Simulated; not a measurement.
# ZrZn3N2: a trial structure relaxed, part 2 of 3

Where does this trial cell of ZrZn3N2 go when cell and atoms are let free?

DFT PBE, scalar-relativistic, plane waves, PAW. Earlier steps stand in the parts before.

## Step 3: Rough relaxation on the coarse mesh

Contents of input.yaml:

```yaml
crystal:
  lattice:
    - [3.86067195, 0.0, 0.0]
    - [-1.93033597, 3.34343998, 0.0]
    - [0.0, 0.0, 6.47707954]
  atoms:
    - { symbol: Zr, position: [0.0, 0.0, 0.0] }
    - { symbol: Zn, position: [0.5, 0.0, 0.5] }
    - { symbol: Zn, position: [0.0, 0.5, 0.5] }
    - { symbol: Zn, position: [0.5, 0.5, 0.5] }
    - { symbol: "N", position: [0.0, 0.0, 0.37292658] }
    - { symbol: "N", position: [0.0, 0.0, 0.62707342] }
basis:
  ecutwfc: 420
kpoints:
  mp_grid: { grid: [6, 6, 4] }
hamiltonian:
  xc: pbe
scf:
  occupations: { method: gaussian, width: 0.1 }
  lower_state_search: "off"
output:
  forces: true
  stress: true
  eigenvalues: true
relax:
  adjacent_minimum: "off"
  f_tol: 0.04
  max_steps: 70
  cell: { stress_tol: 0.4 }
```

Run with:

```
> dft run input.yaml --threads 1 --pin off --max-ram 2560MiB --backend cpu --events-out ev --progress --plain --runs-dir out
```

What it wrote:

```text
Warning: RAYON_NUM_THREADS=1 ignored (pool sized by the plan → 1); use --threads N
Engine: dft, x86_64-unknown-linux-gnu
Pseudopotentials: kind: paw
Pseudopotential: Zr, paw, valence charge 12, recommended cutoff 420 eV (normal), Zr.paw
Pseudopotential: Zn, paw, valence charge 12, recommended cutoff 420 eV (normal), Zn.paw
Pseudopotential: N, paw, valence charge 5, recommended cutoff 420 eV (normal), N.paw
Functional definition: PBE
  parameter kappa = 0.804
  parameter beta = 0.06672455060314922
  exchange = pbe_x(kappa = kappa, mu = beta*pi^2/3)
  correlation = pbe_c(beta = beta)
Crystal: 6 atoms, lattice volume = 83.606 Å³
Basis set: ecut = 420 eV, 1641 PW (Γ), exchange–correlation on 54×54×90 points (8 copies of the dense FFT grid, shifted against one another)
Bands: 35, of which v1, the nominal top of the filled ones, is band 29 counted from 1 (28 counted from 0)
Symmetry: 24 space group operations
Space group: P6/mmm (ITA 191), of the structure as read, at distance tolerance 4.4e-5 Å
k-points: 21 of 144
Non-local potential: Zr, projectors of the file, l = 0: 3, l = 1: 2, l = 2: 2, l = 3: 2
Non-local potential: Zn, projectors of the file, l = 0: 2, l = 1: 2, l = 2: 3, l = 3: 1
Non-local potential: N, projectors of the file, l = 0: 2, l = 1: 2, l = 2: 1
PAW form: soft (Blöchl's): semilocal exchange-correlation on the pseudo side does not see the compensation charge
PAW one-centre angular grid: Zr, 590 points (default); XC on 64 Gauss nodes
PAW one-centre angular grid: Zn, 590 points (default); XC on 64 Gauss nodes
PAW one-centre angular grid: N, 110 points (default); XC on 64 Gauss nodes
Initial density: superposition of atomic densities (neutral atoms: chi_scale 0, normalization atom), corrected by the library's trained network
Initial wavefunctions: pseudopotential atomic-orbital guess
Functional: x = pbe(κ = 0.804, μ = 0.2195149727645171), c = pbe(β = 0.06672455060314922)
SCF iter   1: F=—  HF=-14892.217483 eV  |F-HF|=—  |Δ(HF+E_count)|=         —  Δρ=3.08e-2  dr2=2.77e0  ethr=1.77e-3  ⟨swp⟩=6.2  Hψ=3351  notcnv=0
preconditioner: auto → Kerker (q_TF=auto, 2.567 Å⁻¹)  [metal: Δε(μ)=0.020 eV  Ē_g=12.135 eV  σ=0.100 eV  W_gap=0.11  n_scr=22 (ndim 8)  ℏωp=30.4 eV  f_vac=0.000  D(μ)=4.45/eV (n_scr^D=36)]
SCF iter   2: F=—  HF=-14892.012563 eV  |F-HF|=—  |Δ(HF+E_count)|=   2.05e-1  Δρ=1.35e-2  dr2=6.51e-1  ethr=1.77e-3  ⟨swp⟩=1.9  Hψ=965  notcnv=0  defer=5
SCF iter   3: F=—  HF=-14891.960816 eV  |F-HF|=—  |Δ(HF+E_count)|=   5.17e-2  Δρ=4.95e-3  dr2=1.61e-2  ethr=1.12e-3  ⟨swp⟩=2.0  Hψ=872  notcnv=0  defer=8
SCF iter   4: F=—  HF=-14891.960965 eV  |F-HF|=—  |Δ(HF+E_count)|=   1.49e-4  Δρ=3.03e-3  dr2=6.33e-3  ethr=2.78e-5  ⟨swp⟩=2.0  Hψ=1367  notcnv=0  defer=11
SCF iter   5: F=—  HF=-14891.958519 eV  |F-HF|=—  |Δ(HF+E_count)|=   2.45e-3  Δρ=1.19e-3  dr2=2.81e-3  ethr=1.09e-5  ⟨swp⟩=2.0  Hψ=1251  notcnv=0  defer=9
SCF iter   6: F=—  HF=-14891.958440 eV  |F-HF|=—  |Δ(HF+E_count)|=   7.97e-5  Δρ=5.52e-4  dr2=5.17e-4  ethr=4.85e-6  ⟨swp⟩=2.0  Hψ=764  notcnv=0  defer=9
SCF iter   7: F=—  HF=-14891.958429 eV  |F-HF|=—  |Δ(HF+E_count)|=   1.03e-5  Δρ=1.92e-4  dr2=9.20e-5  ethr=8.92e-7  ⟨swp⟩=1.2  Hψ=729  notcnv=0  defer=9
SCF iter   8: F=—  HF=-14891.958538 eV  |F-HF|=—  |Δ(HF+E_count)|=   1.08e-4  Δρ=5.53e-5  dr2=9.75e-6  ethr=1.59e-7  ⟨swp⟩=1.4  Hψ=732  notcnv=0  defer=9
SCF iter   9: F=—  HF=-14891.958537 eV  |F-HF|=—  |Δ(HF+E_count)|=   5.82e-7  Δρ=8.95e-6  dr2=2.13e-7  ethr=1.68e-8  ⟨swp⟩=1.4  Hψ=756  notcnv=0  defer=9
SCF iter  10: F=-14891.958537 eV  HF=-14891.958537 eV  |F-HF|=7.59e-10  |Δ(HF+E_count)|=   1.14e-8  Δρ=2.58e-6  dr2=5.26e-9  ethr=1.72e-10  ⟨swp⟩=6.6  Hψ=2795  notcnv=0
SCF 1 converged in 10 iterations: F = -14891.958537 eV  dr2 = 5.26e-9
relax step   1: F+E_penalty+E_count = -14891.95853708 eV  Δ(F+E_penalty+E_count) = +0.000e0 eV  max|allowed force component| = 4.880e0 eV/Å  Δτ_max = 0.0000 Å  P = +72.782 GPa  Ω = 83.606 Å³  (10 SCF iters, dr2 threshold 1.00e-7 eV, accepted)
Crystal: 6 atoms, lattice volume = 90.794 Å³
Basis set: ecut = 420 eV, 1785 PW (Γ), exchange–correlation on 54×54×90 points (8 copies of the dense FFT grid, shifted against one another)
Initial density: handed on by an earlier stage of this run
Initial wavefunctions: those handed on with the density
iter 1 solved again at ethr=3.02e-3 eV; its pass at ethr=3.10e-3 eV (dr2=1.75e0 eV) is discarded
SCF iter   1: F=—  HF=-14896.986485 eV  |F-HF|=—  |Δ(HF+E_count)|=         —  Δρ=1.91e-2  dr2=1.75e0  ethr=3.02e-3  ⟨swp⟩=1.0  Hψ=4265  notcnv=0
preconditioner: auto → Kerker (q_TF=auto, 2.532 Å⁻¹)  [metal: Δε(μ)=0.036 eV  Ē_g=11.624 eV  σ=0.100 eV  W_gap=0.20  n_scr=22 (ndim 8)  ℏωp=29.2 eV  f_vac=0.000  D(μ)=5.54/eV (n_scr^D=54)]
SCF iter   2: F=—  HF=-14896.868175 eV  |F-HF|=—  |Δ(HF+E_count)|=   1.18e-1  Δρ=8.10e-3  dr2=3.44e-1  ethr=3.02e-3  ⟨swp⟩=1.0  Hψ=735  notcnv=0
SCF iter   3: F=—  HF=-14896.833314 eV  |F-HF|=—  |Δ(HF+E_count)|=   3.49e-2  Δρ=3.86e-3  dr2=3.97e-2  ethr=5.93e-4  ⟨swp⟩=1.6  Hψ=1026  notcnv=0
SCF iter   4: F=—  HF=-14896.828241 eV  |F-HF|=—  |Δ(HF+E_count)|=   5.07e-3  Δρ=2.85e-3  dr2=5.46e-3  ethr=6.85e-5  ⟨swp⟩=2.0  Hψ=1239  notcnv=0
SCF iter   5: F=—  HF=-14896.826016 eV  |F-HF|=—  |Δ(HF+E_count)|=   2.23e-3  Δρ=8.87e-4  dr2=7.11e-4  ethr=9.42e-6  ⟨swp⟩=2.0  Hψ=1273  notcnv=0  defer=5
SCF iter   6: F=—  HF=-14896.825990 eV  |F-HF|=—  |Δ(HF+E_count)|=   2.56e-5  Δρ=3.70e-4  dr2=9.57e-5  ethr=1.23e-6  ⟨swp⟩=2.0  Hψ=1289  notcnv=0  defer=5
SCF iter   7: F=—  HF=-14896.826036 eV  |F-HF|=—  |Δ(HF+E_count)|=   4.56e-5  Δρ=1.29e-4  dr2=1.19e-5  ethr=1.65e-7  ⟨swp⟩=2.0  Hψ=1206  notcnv=0  defer=5
SCF iter   8: F=—  HF=-14896.826036 eV  |F-HF|=—  |Δ(HF+E_count)|=   5.52e-7  Δρ=4.92e-5  dr2=1.93e-6  ethr=2.06e-8  ⟨swp⟩=2.0  Hψ=898  notcnv=0  defer=6
SCF iter   9: F=-14896.826036 eV  HF=-14896.826036 eV  |F-HF|=5.54e-9  |Δ(HF+E_count)|=   1.49e-7  Δρ=7.28e-6  dr2=7.07e-8  ethr=1.03e-9  ⟨swp⟩=8.4  Hψ=3706  notcnv=0
SCF 2 converged in 9 iterations: F = -14896.826036 eV  dr2 = 7.07e-8
relax step   2: F+E_penalty+E_count = -14896.82603631 eV  Δ(F+E_penalty+E_count) = -4.867e0 eV  max|allowed force component| = 2.881e0 eV/Å  Δτ_max = 0.0283 Å  P = +40.556 GPa  Ω = 90.794 Å³  energy of the carried Pulay correction = -1.973e-2 eV  (9 SCF iters, dr2 threshold 6.00e-7 eV, accepted)
Crystal: 6 atoms, lattice volume = 95.501 Å³
Basis set: ecut = 420 eV, 1875 PW (Γ), exchange–correlation on 54×54×90 points (8 copies of the dense FFT grid, shifted against one another)
iter 1 solved again at ethr=1.78e-3 eV; its pass at ethr=3.10e-3 eV (dr2=1.03e0 eV) is discarded
SCF iter   1: F=—  HF=-14900.496416 eV  |F-HF|=—  |Δ(HF+E_count)|=         —  Δρ=1.86e-2  dr2=1.03e0  ethr=1.78e-3  ⟨swp⟩=1.0  Hψ=4255  notcnv=0
preconditioner: auto → Kerker (q_TF=auto, 2.511 Å⁻¹)  [metal: Δε(μ)=0.024 eV  Ē_g=8.975 eV  σ=0.100 eV  W_gap=0.13  n_scr=22 (ndim 8)  ℏωp=26.9 eV  f_vac=0.000  D(μ)=3.74/eV (n_scr^D=22)]
SCF iter   2: F=—  HF=-14900.393020 eV  |F-HF|=—  |Δ(HF+E_count)|=   1.03e-1  Δρ=9.62e-3  dr2=2.89e-1  ethr=1.78e-3  ⟨swp⟩=1.6  Hψ=761  notcnv=0
SCF iter   3: F=—  HF=-14900.348659 eV  |F-HF|=—  |Δ(HF+E_count)|=   4.44e-2  Δρ=2.42e-3  dr2=9.24e-3  ethr=4.98e-4  ⟨swp⟩=2.0  Hψ=1461  notcnv=0  defer=10
SCF iter   4: F=—  HF=-14900.347094 eV  |F-HF|=—  |Δ(HF+E_count)|=   1.56e-3  Δρ=1.15e-3  dr2=3.19e-3  ethr=1.59e-5  ⟨swp⟩=2.0  Hψ=1280  notcnv=0  defer=10
SCF iter   5: F=—  HF=-14900.347359 eV  |F-HF|=—  |Δ(HF+E_count)|=   2.65e-4  Δρ=1.65e-3  dr2=1.98e-3  ethr=5.50e-6  ⟨swp⟩=3.0  Hψ=1789  notcnv=0  defer=10
SCF iter   6: F=—  HF=-14900.346403 eV  |F-HF|=—  |Δ(HF+E_count)|=   9.56e-4  Δρ=2.67e-4  dr2=7.71e-5  ethr=3.42e-6  ⟨swp⟩=2.2  Hψ=1301  notcnv=0  defer=10
SCF iter   7: F=—  HF=-14900.346479 eV  |F-HF|=—  |Δ(HF+E_count)|=   7.55e-5  Δρ=9.89e-5  dr2=9.16e-6  ethr=1.33e-7  ⟨swp⟩=2.0  Hψ=1288  notcnv=0  defer=10
SCF iter   8: F=—  HF=-14900.346480 eV  |F-HF|=—  |Δ(HF+E_count)|=   9.32e-7  Δρ=3.11e-5  dr2=2.63e-6  ethr=1.58e-8  ⟨swp⟩=2.6  Hψ=1332  notcnv=0  defer=10
SCF iter   9: F=-14900.346480 eV  HF=-14900.346480 eV  |F-HF|=1.06e-7  |Δ(HF+E_count)|=   6.74e-8  Δρ=1.09e-5  dr2=1.76e-7  ethr=1.03e-9  ⟨swp⟩=7.1  Hψ=3411  notcnv=0
SCF 3 converged in 9 iterations: F = -14900.346480 eV  dr2 = 1.76e-7
relax step   3: F+E_penalty+E_count = -14900.34647956 eV  Δ(F+E_penalty+E_count) = -3.520e0 eV  max|allowed force component| = 1.290e-1 eV/Å  Δτ_max = 0.0485 Å  P = +21.622 GPa  Ω = 95.501 Å³  energy of the carried Pulay correction = -3.180e-2 eV  (9 SCF iters, dr2 threshold 6.00e-7 eV, accepted)
[... from here on, the SCF cycles and remarks between the steps are left out ...]
relax step   4: F+E_penalty+E_count = -14902.73671002 eV  Δ(F+E_penalty+E_count) = -2.390e0 eV  max|allowed force component| = 1.791e0 eV/Å  Δτ_max = 0.0156 Å  P = +11.959 GPa  Ω = 98.152 Å³  energy of the carried Pulay correction = -3.832e-2 eV  (9 SCF iters, dr2 threshold 6.00e-7 eV, accepted)
relax step   5: F+E_penalty+E_count = -14904.46674135 eV  Δ(F+E_penalty+E_count) = -1.730e0 eV  max|allowed force component| = 1.844e0 eV/Å  Δτ_max = 0.0578 Å  P = +4.769 GPa  Ω = 101.297 Å³  energy of the carried Pulay correction = -4.582e-2 eV  (7 SCF iters, dr2 threshold 6.00e-7 eV, accepted)
relax step   6: F+E_penalty+E_count = -14904.63047550 eV  Δ(F+E_penalty+E_count) = -1.637e-1 eV  max|allowed force component| = 5.138e0 eV/Å  Δτ_max = 0.1046 Å  P = +2.683 GPa  Ω = 104.637 Å³  energy of the carried Pulay correction = -5.352e-2 eV  (9 SCF iters, dr2 threshold 6.00e-7 eV, accepted)
relax step   7: F+E_penalty+E_count = -14904.83751359 eV  Δ(F+E_penalty+E_count) = -2.070e-1 eV  max|allowed force component| = 9.779e-1 eV/Å  Δτ_max = 0.0758 Å  P = +3.945 GPa  Ω = 102.206 Å³  energy of the carried Pulay correction = -4.794e-2 eV  (10 SCF iters, dr2 threshold 6.00e-7 eV, accepted)
relax step   8: F+E_penalty+E_count = -14904.86877773 eV  Δ(F+E_penalty+E_count) = -3.126e-2 eV  max|allowed force component| = 1.628e-1 eV/Å  Δτ_max = 0.0161 Å  P = -1.781 GPa  Ω = 106.264 Å³  energy of the carried Pulay correction = -5.717e-2 eV  (8 SCF iters, dr2 threshold 6.00e-7 eV, accepted)
relax step   9: F+E_penalty+E_count = -14904.87905802 eV  Δ(F+E_penalty+E_count) = -1.028e-2 eV  max|allowed force component| = 2.157e-2 eV/Å  Δτ_max = 0.0017 Å  P = +0.115 GPa  Ω = 104.881 Å³  energy of the carried Pulay correction = -5.407e-2 eV  (7 SCF iters, dr2 threshold 6.00e-7 eV, accepted)
relax step  10: F+E_penalty+E_count = -14905.57520832 eV  Δ(F+E_penalty+E_count) = -6.962e-1 eV  max|allowed force component| = 1.220e-1 eV/Å  Δτ_max = 0.0000 Å  P = +6.531 GPa  Ω = 104.881 Å³  stress off target by 9.78e0 GPa  SCF on the basis re-selected at this cell (its energy is not comparable with the rows above)  (8 SCF iters)
relax step  11: F+E_penalty+E_count = -14905.82165130 eV  Δ(F+E_penalty+E_count) = -2.464e-1 eV  max|allowed force component| = 1.571e-1 eV/Å  Δτ_max = 0.0056 Å  P = +3.551 GPa  Ω = 109.630 Å³  energy of the carried Pulay correction = -8.668e-3 eV  (7 SCF iters, dr2 threshold 6.00e-7 eV, accepted)
relax step  12: F+E_penalty+E_count = -14905.93269299 eV  Δ(F+E_penalty+E_count) = -1.110e-1 eV  max|allowed force component| = 1.747e-1 eV/Å  Δτ_max = 0.0097 Å  P = +0.961 GPa  Ω = 115.598 Å³  energy of the carried Pulay correction = -2.329e-2 eV  (7 SCF iters, dr2 threshold 6.00e-7 eV, accepted)
relax step  13: F+E_penalty+E_count = -14905.93452845 eV  Δ(F+E_penalty+E_count) = -1.835e-3 eV  max|allowed force component| = 6.459e-3 eV/Å  Δτ_max = 0.0010 Å  P = +0.176 GPa  Ω = 117.259 Å³  energy of the carried Pulay correction = -2.819e-2 eV  (6 SCF iters, dr2 threshold 6.00e-7 eV, accepted)
Basis set: ecut = 420 eV, 2291 PW (Γ), exchange–correlation on 72×72×72 points (8 copies of the dense FFT grid, shifted against one another)
iter 1 solved again at ethr=5.88e-7 eV; its pass at ethr=3.10e-3 eV (dr2=3.41e-4 eV) is discarded
SCF iter   1: F=—  HF=-14905.963031 eV  |F-HF|=—  |Δ(HF+E_count)|=         —  Δρ=1.25e-3  dr2=2.22e-4  ethr=5.88e-7  ⟨swp⟩=2.7  Hψ=4828  notcnv=0
preconditioner: auto → LDOS  [metal: Δε(μ)=0.004 eV  Ē_g=8.774 eV  σ=0.100 eV  W_gap=0.02  n_scr=22 (ndim 8)  ℏωp=24.2 eV  f_vac=0.033  D(μ)=1.93/eV (n_scr^D=8)  β→1.0]
SCF iter   2: F=—  HF=-14905.970562 eV  |F-HF|=—  |Δ(HF+E_count)|=   7.53e-3  Δρ=6.10e-4  dr2=5.99e-4  ethr=3.84e-7  ⟨swp⟩=2.0  Hψ=1265  notcnv=0
SCF iter   3: F=—  HF=-14905.970392 eV  |F-HF|=—  |Δ(HF+E_count)|=   1.70e-4  Δρ=1.70e-4  dr2=2.08e-5  ethr=3.84e-7  ⟨swp⟩=2.0  Hψ=1255  notcnv=0
SCF iter   4: F=—  HF=-14905.970277 eV  |F-HF|=—  |Δ(HF+E_count)|=   1.15e-4  Δρ=5.98e-5  dr2=2.71e-6  ethr=3.59e-8  ⟨swp⟩=2.0  Hψ=1322  notcnv=0
SCF iter   5: F=—  HF=-14905.970279 eV  |F-HF|=—  |Δ(HF+E_count)|=   2.00e-6  Δρ=1.35e-5  dr2=1.36e-7  ethr=4.67e-9  ⟨swp⟩=2.0  Hψ=1202  notcnv=0
SCF iter   6: F=—  HF=-14905.970279 eV  |F-HF|=—  |Δ(HF+E_count)|=   2.79e-7  Δρ=3.45e-6  dr2=3.15e-8  ethr=2.34e-10  ⟨swp⟩=2.3  Hψ=1240  notcnv=0
SCF iter   7: F=-14905.970279 eV  HF=-14905.970279 eV  |F-HF|=1.56e-9  |Δ(HF+E_count)|=   1.91e-9  Δρ=1.39e-6  dr2=2.66e-9  ethr=6.62e-12  ⟨swp⟩=3.1  Hψ=2884  notcnv=0
SCF 14 converged in 7 iterations: F = -14905.970279 eV  dr2 = 2.66e-9
relax step  14: F+E_penalty+E_count = -14905.97027926 eV  Δ(F+E_penalty+E_count) = -3.575e-2 eV  max|allowed force component| = 1.904e-4 eV/Å  Δτ_max = 0.0000 Å  P = +0.265 GPa  Ω = 117.259 Å³  stress off target by 3.97e-1 GPa  SCF on the basis re-selected at this cell (its energy is not comparable with the rows above)  (7 SCF iters)
basis re-selected at this cell: Δ(F+E_penalty+E_count) = -3.575e-2 eV, ΔP = +0.089 GPa vs the last step (what re-selecting the basis moved, of the pressure what is left beyond the Pulay correction that the steps carried, after the strain that the cell walked since its last selection, with what the two solves' SCF thresholds leave and, on support functions, any second-order correction that the steps lacked; it is no measure of the basis error at this ecutwfc). The dense FFT grid was sized anew with the basis: this SCF ran on 36×36×36 points, the steps before it on 32×32×36, so part of this shift can come from that change (see relax.cell in the input reference). This SCF's stress stands 3.97e-1 GPa from its target on what of the cell is left free (relax.cell.stress_tol is 4.00e-1 GPa) and its largest allowed force component is 1.90e-4 eV/Å (relax.f_tol is 4.00e-2 eV/Å): within both
SCF converged after 7 iterations
Free energy (F): -14905.970279 eV
Harris-Foulkes:  -14905.970279 eV  (|F-HF|=1.56e-9)
Internal energy: -14905.960544 eV  (E = F + TS)
E sigma→0 (E₀):  -14905.965411 eV
Entropy (-TS):   -0.009736 eV (-1.623 meV/atom)
Fermi energy:    7.456151 eV
--- Per-component energies (eV) ---
  E_band       = -188.548372
  E_kinetic    = 981.943331
  E_local      = -7890.668779  (includes V_loc(G=0)·N_el)
  E_nonlocal   = 2009.109285
  E_hartree    = 3252.963169
  E_xc         = -688.981162
  E_vxc        = -493.343345  (∫ρ·V_xc dr)
  E_paw        = -8687.250955  (= ΣΔE_a)
  E_vpaw       = -1301.514930  (= ΣTr[D̂ρ^β])
  E_aug_tail   = -0.000889  (compensation charges beyond the density's cutoff)
  E_ewald      = -3883.074544
  E_smearing   = -0.009736  (= −TS)
  E_closure    = -0.000000  (closes the sum)
  Σ components = -14905.970279   (vs F -14905.970279, Δ=0.00e0)
--- Forces (eV/Å), atoms counted from 1 ---
  atom   1  Zr    -0.00000000     0.00000000     0.00000000
  atom   2  Zn    -0.00000000     0.00000000     0.00000000
  atom   3  Zn    -0.00000000    -0.00000000     0.00000000
  atom   4  Zn     0.00000000     0.00000000     0.00000000
  atom   5  N      0.00000000     0.00000000    -0.00019039
  atom   6  N     -0.00000000    -0.00000000     0.00019039
  max |Σ_I F_I| component: 4.63e-18 eV/Å
--- Stress (GPa, compression-positive) ---
        0.397117      -0.000000       0.000000
       -0.000000       0.397117      -0.000000
        0.000000      -0.000000      -0.000499
  P = ⅓ Tr σ = 0.2646 GPa (2.646 kbar)
--- Band table (eV; the first three rows and the last of 21) ---
  k-point 0: bands = ["-42.5157", "-20.6486", "-20.6281", "-20.6281", "-13.4199", "-2.6194", "-1.2915", "-0.7482", "-0.6394", "-0.6394", "-0.3815", "-0.1951", "-0.1951", "-0.1038", "0.2454", "0.2454", "0.3155", "0.4358", "0.4358", "0.4490", "0.4490", "0.6090", "0.6090", "0.8026", "1.5752", "5.5650", "5.5650", "6.3805", "7.0601", "7.0601", "7.3856", "7.7718", "9.7607", "9.7607", "12.0472"]
  k-point 1: bands = ["-42.5156", "-20.6671", "-20.6278", "-20.6278", "-13.2884", "-3.8594", "-1.2433", "-0.6390", "-0.6390", "-0.3843", "-0.1871", "-0.1871", "-0.1014", "0.2474", "0.2474", "0.3153", "0.4255", "0.4328", "0.4328", "0.4534", "0.4534", "0.4539", "0.4539", "0.8026", "2.1385", "5.5854", "6.2752", "6.2752", "6.4383", "7.2591", "7.2591", "9.1991", "9.1991", "10.1273", "10.8384"]
  k-point 2: bands = ["-42.5156", "-20.6854", "-20.6275", "-20.6275", "-13.1501", "-4.6022", "-1.2337", "-0.6387", "-0.6387", "-0.3872", "-0.1752", "-0.1752", "-0.0963", "0.2493", "0.2493", "0.3046", "0.3046", "0.3151", "0.4365", "0.4365", "0.4578", "0.4578", "0.8026", "0.9458", "3.0992", "4.6708", "6.4986", "7.4042", "7.4042", "7.5968", "7.5968", "8.5672", "8.5672", "9.3796", "9.3796"]
  k-point 20: bands = ["-42.5155", "-20.6844", "-20.6298", "-20.6298", "-13.1145", "-4.6204", "-1.1133", "-1.1133", "-0.4349", "-0.3757", "-0.3757", "-0.0868", "-0.0868", "0.0563", "0.1469", "0.1469", "0.2032", "0.2032", "0.2087", "0.3593", "0.4282", "0.6220", "0.6220", "2.0431", "4.6615", "4.6615", "5.8319", "5.8319", "6.9977", "7.7891", "7.9924", "7.9924", "9.3013", "9.3013", "10.0392"]
--- Relaxed structure (12 steps of the walk, 12 accepted, 2 SCFs on fresh bases) ---
  F+E_penalty+E_count = -14905.97027926 eV   max|allowed force component| = 1.904e-4 eV/Å   (the final SCF, on the basis selected at the relaxed cell)
  cell:  # Å, volume = 117.2592 Å³
    - [5.06718554378989, -3.788901253058894e-9, 2.040513214692272e-33]
    - [-2.53359276861366, 4.38831140850576, -4.7999647558816314e-33]
    - [5.325265530553265e-33, -5.990923721872425e-33, 5.273300309169349]
  atoms:
    - { symbol: Zr, position: [-5.109419788089178e-34, -1.9819867163676216e-35, 3.570999275756529e-19] }
    - { symbol: Zn, position: [0.5, 6.826001122965873e-34, 0.5000000000000001] }
    - { symbol: Zn, position: [2.7755575615628914e-17, 0.5, 0.5000000000000001] }
    - { symbol: Zn, position: [0.5, 0.5000000000000001, 0.5000000000000001] }
    - { symbol: N, position: [-2.9112293515028384e-33, -1.1344391697236589e-35, 0.37700967903641763] }
    - { symbol: N, position: [-3.4833641278145046e-33, -4.149609104630279e-35, 0.6229903209635828] }
```

Run time: 2.5 min. Hardware: 1 thread of Intel Xeon at 2.50GHz (Skylake/Cascade Lake), shared host; peak memory 0.45 GiB.

Step by step:

```
step  energy from step 1 (eV/cell)  largest force component (eV/Å)  pressure (GPa)  volume (Å³)
   1                        0.0000                          4.8798           72.78        83.61
   2                       -4.8675                          2.8808           40.56        90.79
   3                       -8.3879                          0.1290           21.62        95.50
   4                      -10.7782                          1.7906           11.96        98.15
   5                      -12.5082                          1.8438            4.77       101.30
   6                      -12.6719                          5.1384            2.68       104.64
   7                      -12.8790                          0.9779            3.95       102.21
   8                      -12.9102                          0.1628           -1.78       106.26
   9                      -12.9205                          0.0216            0.12       104.88
  10                      -13.6167                          0.1220            6.53       104.88
  11                      -13.8631                          0.1571            3.55       109.63
  12                      -13.9742                          0.1747            0.96       115.60
  13                      -13.9760                          0.0065            0.18       117.26
  14                      -14.0117                          0.0002            0.26       117.26
```

Step 1 is the start. Steps 10, 14 each repeat the geometry before them on a plane-wave basis chosen anew, so the energy can jump there without any move.

|  | before | after | change |
| --- | --- | --- | --- |
| a (Å) | 3.861 | 5.067 | +31.3 % |
| b (Å) | 3.861 | 5.067 | +31.3 % |
| c (Å) | 6.477 | 5.273 | -18.6 % |
| volume (Å³/atom) | 13.93 | 19.54 | +40.3 % |
| shortest distance (Å) | 1.646 | 1.297 | -21.2 % |
| space group (0.01 Å) | P6/mmm | P6/mmm | same |

The run keeps the 24 symmetry operations of the start, so it could not have lowered the symmetry.

(Continued in part 3 of 3.)
